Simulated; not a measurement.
# C3H11NSi2: molecular dynamics, part 2 of 2

The plan is to follow the molecule's vibrations and see whether its bonds hold. The start is relaxed first. Runs: 176 steps of 1 fs at constant energy, with velocities drawn for 200 K; 40 steps of 2 fs at constant energy, with velocities drawn for 1500 K. SMILES of the start: [SiH3]N1CCC[SiH2]1.

UKS LDA/STO-3G. The steps go on from the part before.

## Step 6: Frames from the trajectory

Extended XYZ, with forces in eV/Å:

```xyz
17
time_fs=29.0 T=101 dE=0.1981
Si   -0.710   -1.987    1.290   -1.413    0.645    0.461
N    -0.181   -0.549    0.487    0.562   -0.203   -0.607
C     0.743   -0.631   -0.684    0.293    0.818    0.747
C     1.268    0.817   -0.961   -0.495    0.325    1.244
C     0.054    1.784   -0.791    0.215   -0.145   -1.298
Si   -0.973    0.990    0.523   -1.700    0.366   -0.008
H    -1.663   -2.729    0.471    0.106   -0.168    0.024
H     0.335   -2.872    1.698    0.596   -0.293    0.050
H    -1.458   -1.493    2.465    0.371   -0.329   -0.430
H     1.600   -1.278   -0.423    0.124   -0.294   -0.160
H     0.290   -1.001   -1.621   -0.350   -0.370   -0.232
H     1.779    0.919   -1.921   -0.005   -0.085   -0.516
H     1.995    1.079   -0.177    0.228   -0.137    0.100
H     0.356    2.825   -0.590    0.060   -0.179   -0.071
H    -0.501    1.751   -1.749    0.012    0.328    0.254
H    -2.456    0.971    0.133    1.456   -0.055    0.456
H    -0.868    1.676    1.810   -0.061   -0.225   -0.013
17
time_fs=59.0 T=110 dE=0.1827
Si   -0.744   -1.988    1.281    1.301   -0.761   -0.278
N    -0.155   -0.542    0.532    0.632   -0.305   -1.211
C     0.764   -0.626   -0.662   -0.106    0.324    0.987
C     1.258    0.830   -0.985   -0.538    0.022    2.870
C     0.046    1.813   -0.834   -0.360   -0.964   -0.519
Si   -0.961    0.977    0.526    0.217    0.993    0.287
H    -1.657   -2.806    0.491    0.049    0.035   -0.116
H     0.453   -2.797    1.613   -0.653    0.170   -0.155
H    -1.426   -1.613    2.470   -0.400    0.272    0.670
H     1.612   -1.294   -0.415    0.262    0.073    0.038
H     0.307   -1.069   -1.562   -0.520   -0.098   -0.426
H     1.761    0.880   -1.925    0.601    0.111   -1.443
H     1.994    1.085   -0.167   -0.418   -0.112   -0.793
H     0.351    2.842   -0.637    0.282    0.241    0.251
H    -0.543    1.839   -1.773    0.152   -0.101    0.192
H    -2.366    0.856    0.229   -0.446    0.099   -0.163
H    -0.857    1.611    1.844   -0.056    0.000   -0.189
17
time_fs=88.0 T=106 dE=0.1925
Si   -0.721   -2.014    1.261   -0.487    0.604    0.429
N    -0.159   -0.523    0.542    0.306   -0.140   -0.381
C     0.782   -0.636   -0.630   -1.075    0.444    0.859
C     1.259    0.803   -0.977   -0.365    0.074    2.208
C     0.042    1.779   -0.848   -0.189   -0.645   -0.040
Si   -0.984    1.030    0.534    2.108   -0.596    0.224
H    -1.665   -2.740    0.417    0.102   -0.100   -0.056
H     0.394   -2.879    1.581    0.135   -0.107   -0.078
H    -1.449   -1.666    2.491    0.273   -0.087   -0.386
H     1.625   -1.304   -0.357    0.103   -0.027   -0.206
H     0.249   -1.053   -1.514    0.210   -0.218   -0.216
H     1.683    0.823   -1.948    0.721    0.074   -1.895
H     2.080    1.082   -0.260   -0.763   -0.024   -0.403
H     0.400    2.792   -0.649   -0.083    0.321   -0.112
H    -0.598    1.762   -1.760    0.623    0.171    0.185
H    -2.350    0.939    0.246   -1.590   -0.025   -0.411
H    -0.853    1.648    1.831   -0.030    0.281    0.280
17
time_fs=117.0 T=88 dE=0.2277
Si   -0.694   -2.014    1.240   -1.273    0.123    0.392
N    -0.204   -0.515    0.545    0.678   -0.209    0.299
C     0.745   -0.629   -0.569   -0.347   -0.756   -1.162
C     1.234    0.775   -0.940   -0.274    0.836    1.837
C     0.028    1.753   -0.857    0.103    0.561   -0.703
Si   -0.955    1.042    0.526   -1.360   -0.103    0.118
H    -1.622   -2.697    0.337    0.190   -0.168    0.105
H     0.433   -2.862    1.508    0.391   -0.239   -0.016
H    -1.435   -1.753    2.477    0.242   -0.022   -0.263
H     1.600   -1.326   -0.399   -0.060    0.217    0.526
H     0.252   -1.062   -1.492    0.094    0.208    0.285
H     1.626    0.764   -1.918    1.077    0.003   -2.069
H     2.042    1.116   -0.232   -0.665   -0.282   -0.502
H     0.401    2.773   -0.694   -0.042    0.092    0.181
H    -0.594    1.811   -1.786    0.646   -0.427    0.408
H    -2.404    0.972    0.196    0.609    0.064    0.239
H    -0.819    1.753    1.776   -0.007    0.102    0.325
17
time_fs=147.0 T=73 dE=0.2591
Si   -0.715   -2.041    1.259    1.370    0.256   -0.553
N    -0.191   -0.522    0.528   -0.357   -0.210    0.414
C     0.754   -0.620   -0.613   -0.599   -0.071   -0.427
C     1.263    0.787   -0.953   -0.707    1.100    2.742
C     0.043    1.763   -0.894    0.109   -0.530   -0.086
Si   -0.975    1.057    0.549   -0.255    0.115   -0.386
H    -1.576   -2.866    0.424    0.048   -0.011   -0.133
H     0.535   -2.775    1.551   -0.616    0.069   -0.144
H    -1.419   -1.797    2.474   -0.335    0.287    0.551
H     1.639   -1.266   -0.403   -0.420   -0.266    0.013
H     0.216   -0.970   -1.545    0.545   -0.330    0.376
H     1.766    0.796   -1.881    0.876    0.053   -1.976
H     1.994    1.141   -0.172   -0.463   -0.481   -0.523
H     0.450    2.772   -0.745   -0.377    0.258   -0.042
H    -0.524    1.715   -1.852    0.219    0.156    0.481
H    -2.455    1.030    0.256    1.050   -0.031    0.243
H    -0.792    1.775    1.839   -0.088   -0.363   -0.550
17
time_fs=176.0 T=100 dE=0.2040
Si   -0.708   -1.998    1.267   -0.584    0.352    0.756
N    -0.205   -0.546    0.480   -0.194    0.060    0.167
C     0.745   -0.616   -0.633   -0.342   -1.388   -0.737
C     1.230    0.803   -0.929    0.364    0.425    2.636
C     0.040    1.776   -0.852   -0.397   -0.060   -1.207
Si   -0.955    1.013    0.538    1.160    0.767    0.400
H    -1.556   -2.815    0.417   -0.011   -0.229   -0.070
H     0.473   -2.732    1.645    0.193   -0.345    0.033
H    -1.494   -1.642    2.475    0.430   -0.124   -0.649
H     1.589   -1.308   -0.414    0.168    0.261    0.325
H     0.298   -1.084   -1.563   -0.053    0.477    0.222
H     1.773    0.822   -1.836    0.931    0.244   -1.868
H     1.942    1.074   -0.097   -0.386   -0.147   -0.706
H     0.387    2.822   -0.767   -0.140   -0.204    0.327
H    -0.523    1.713   -1.818    0.178    0.045    0.625
H    -2.344    1.039    0.284   -1.206   -0.086   -0.183
H    -0.729    1.660    1.829   -0.109   -0.049   -0.071
```

On run 1: The temperature starts at 200 K and averages 100 K in the second half, where it ranges from 49 to 138 K; a mean near half the start is what vibrations about a minimum give, since they share energy equally between motion and strain. The total energy strays from its start by at most 0.86 meV/atom, 7.6 % of the mean kinetic energy, which is poor: the step of 1 fs is too long for the fastest motion. The bonding pattern survives the run.

## Step 7: Run 2

40 steps of 2 fs at constant energy, with velocities drawn for 1500 K, starting from the last frame of an earlier run, with new velocities.

input.yaml reads:

```yaml
crystal:
  periodic: [false, false, false]
  atoms:
    - { symbol: Si, position_ang: [-0.708449, -1.998547, 1.267271] }
    - { symbol: "N", position_ang: [-0.205322, -0.545952, 0.480411] }
    - { symbol: C, position_ang: [0.744569, -0.616031, -0.632818] }
    - { symbol: C, position_ang: [1.230143, 0.803455, -0.929091] }
    - { symbol: C, position_ang: [0.040241, 1.776319, -0.851592] }
    - { symbol: Si, position_ang: [-0.954689, 1.012583, 0.537706] }
    - { symbol: H, position_ang: [-1.556045, -2.815283, 0.417196] }
    - { symbol: H, position_ang: [0.472669, -2.73173, 1.645383] }
    - { symbol: H, position_ang: [-1.494195, -1.642357, 2.474995] }
    - { symbol: H, position_ang: [1.588696, -1.308407, -0.41447] }
    - { symbol: H, position_ang: [0.298266, -1.084364, -1.562562] }
    - { symbol: H, position_ang: [1.77333, 0.822404, -1.836026] }
    - { symbol: H, position_ang: [1.942052, 1.073716, -0.096819] }
    - { symbol: H, position_ang: [0.38696, 2.821846, -0.767473] }
    - { symbol: H, position_ang: [-0.523274, 1.713224, -1.817693] }
    - { symbol: H, position_ang: [-2.343664, 1.039287, 0.283553] }
    - { symbol: H, position_ang: [-0.728713, 1.660268, 1.829377] }
magnetization:
  spin_polarized: true
basis:
  gaussian: { orbitals: STO-3G }
hamiltonian:
  xc: lda
md:
  timestep: 2.0
  n_steps: 40
  ensemble: nve
  temperature: 1500.0
  initial_velocities: maxwell_boltzmann
  seed: 131322
```

Launch:

```bash
$ dft run input.yaml --threads 1 --pin off --max-ram 2048MiB --backend cpu --events-out ev --progress --plain --runs-dir out
```

The log of the run, cut to the lines that bear on the results:

```text
Warning: RAYON_NUM_THREADS=1 ignored (pool sized by the plan → 1); use --threads N
[...]
Functional definition: SPW92
[...]
707 factors; integrals over basis functions are off by at most 1.2e-5 eV
[...]
mean field -20187.52270337 eV, -741.8777757545 hartree, gradient 2.4e-5 eV, S^2 0.000000; 0 other end points of the search recorded, 0 dependent functions left out
[...]
reference -20187.52272971 eV, -741.8777767225 hartree; 32, 32 occupied and 17, 17 virtual orbitals, 707 factors
md step     0: t =     0.00 fs  T =  1500.0 K  F+E_penalty+E_count = -20187.52270337 eV  E_kin = 2.908350 eV  conserved = -20184.61435339 eV  (24 SCF iters)
[...]
md step    10: t =    20.00 fs  T =  1116.0 K  F+E_penalty+E_count = -20185.46729125 eV  E_kin = 2.163838 eV  conserved = -20183.30345373 eV  (26 SCF iters)
[...]
Atom 7 at     0.449861    -2.984306     1.086137 Å, force    -0.207749     0.263995     0.308799 eV/Å
Atom 8 at    -0.730189    -1.940900     2.857734 Å, force     0.183885     0.704451     1.357982 eV/Å
Atom 9 at     1.271625    -1.465893    -0.830858 Å, force     0.149602     1.334092     1.196028 eV/Å
Atom 10 at     0.334267    -0.373849    -1.692733 Å, force    -1.477404    -0.229265    -0.987457 eV/Å
Atom 11 at     0.701813     1.651316    -1.097392 Å, force     2.280252    -1.709728     0.764517 eV/Å
Atom 12 at     2.511422     0.912942    -0.783196 Å, force    -2.397919    -0.247164     0.370454 eV/Å
Atom 13 at     1.918534     2.335168     1.429962 Å, force    -3.265302    -3.961697    -1.796435 eV/Å
Atom 14 at   -11.197182     8.442574   -33.380171 Å, force    -0.000003     0.000002     0.000002 eV/Å
Atom 15 at    -1.275158     1.890998    -0.563076 Å, force    -0.421635    -0.320092    -0.291961 eV/Å
Atom 16 at    -2.254285     0.685004     1.386299 Å, force    -0.152422     0.661158     0.292561 eV/Å
Dipole moment:    -0.128292     0.103037    -0.033016 e Å
```

Run time: 2.6 min. Hardware: 1 thread of Arm Neoverse V2, shared host; peak memory 0.13 GiB.

## Step 8: The trajectory

One step in 3; energies are changes from step 0:

```tsv
time (fs)	T (K)	potential energy change (meV/atom)	total energy change (meV/atom)
0.0	1500	0.0	0.00
6.0	744	98.3	12.06
12.0	794	121.8	41.28
18.0	1015	100.2	44.95
24.0	850	145.6	71.47
30.0	2145	144.2	217.68
36.0	1187	275.2	239.43
42.0	23504	447.4	2957.00
48.0	22912	467.6	2909.68
54.0	22865	782.7	3219.44
60.0	22042	871.4	3214.24
66.0	21848	893.0	3213.73
72.0	22171	862.8	3220.45
78.0	22399	627.5	3011.15
80.0	22388	667.8	3050.05
```

time (fs), T (K) and a bar:
```
      0.0       1500 #
      4.0        895 
      6.0        744 
     10.0        963 
     14.0        939 
     18.0       1015 
     20.0       1116 #
     24.0        850 
     28.0        992 
     32.0       1361 #
     34.0        677 
     38.0       2313 ##
     42.0      23504 #############################
     46.0      22632 ############################
     48.0      22912 ############################
     52.0      24424 ##############################
     56.0      22328 ###########################
     60.0      22042 ###########################
     62.0      22109 ###########################
     66.0      21848 ###########################
     70.0      21834 ###########################
     74.0      23321 #############################
     76.0      22458 ############################
     80.0      22388 ###########################
```

Bonds that form or break, judged by distance (formed within 1.15 times the sum of covalent radii and held on average over 12 fs, broken when stretched by half; pairs already stretched at the start don't count as bonds):

```tsv
time (fs)	bond	event
34.0	C5–H15	breaks
54.0	C5–H14	breaks
76.0	C5–H14	forms
```

On run 2: The run blows up, reaching 24424 K, so it describes no real motion.

## Step 9: Outcome

What follows sums up all 2 parts.

| quantity | value |
| --- | --- |
| relaxation of the start | 9 moves, 0.896 eV lower |
| run 1: length | 176 steps of 1 fs |
| run 1: temperature, first and last step | 200 and 100 K |
| run 1: temperature, second half | mean 100 K, from 49 to 138 K |
| run 1: potential energy, second half | +12 meV/atom from this run's first step |
| run 1: largest change of the total energy | 0.86 meV/atom |
| run 1: bonds formed or broken | 0 |
| run 2: length | 40 steps of 2 fs |
| run 2: temperature, first and last step | 1500 and 22388 K |
| run 2: temperature, second half | mean 21628 K, from 3527 to 24424 K |
| run 2: potential energy, second half | +722 meV/atom from this run's first step |
| run 2: largest change of the total energy | 3220.45 meV/atom |
| run 2: bonds formed or broken | 3 |

What this shows: Mean temperatures of the second halves: 100 K, none that means anything (unstable run). Bonds changed in run 2 (an artefact of the unstable or too long step). 80 fs on 17 atoms is far too short and small for converged averages. The nuclei move classically, without zero-point motion, which matters most for hydrogen. In so small a basis the energies are only a sketch.
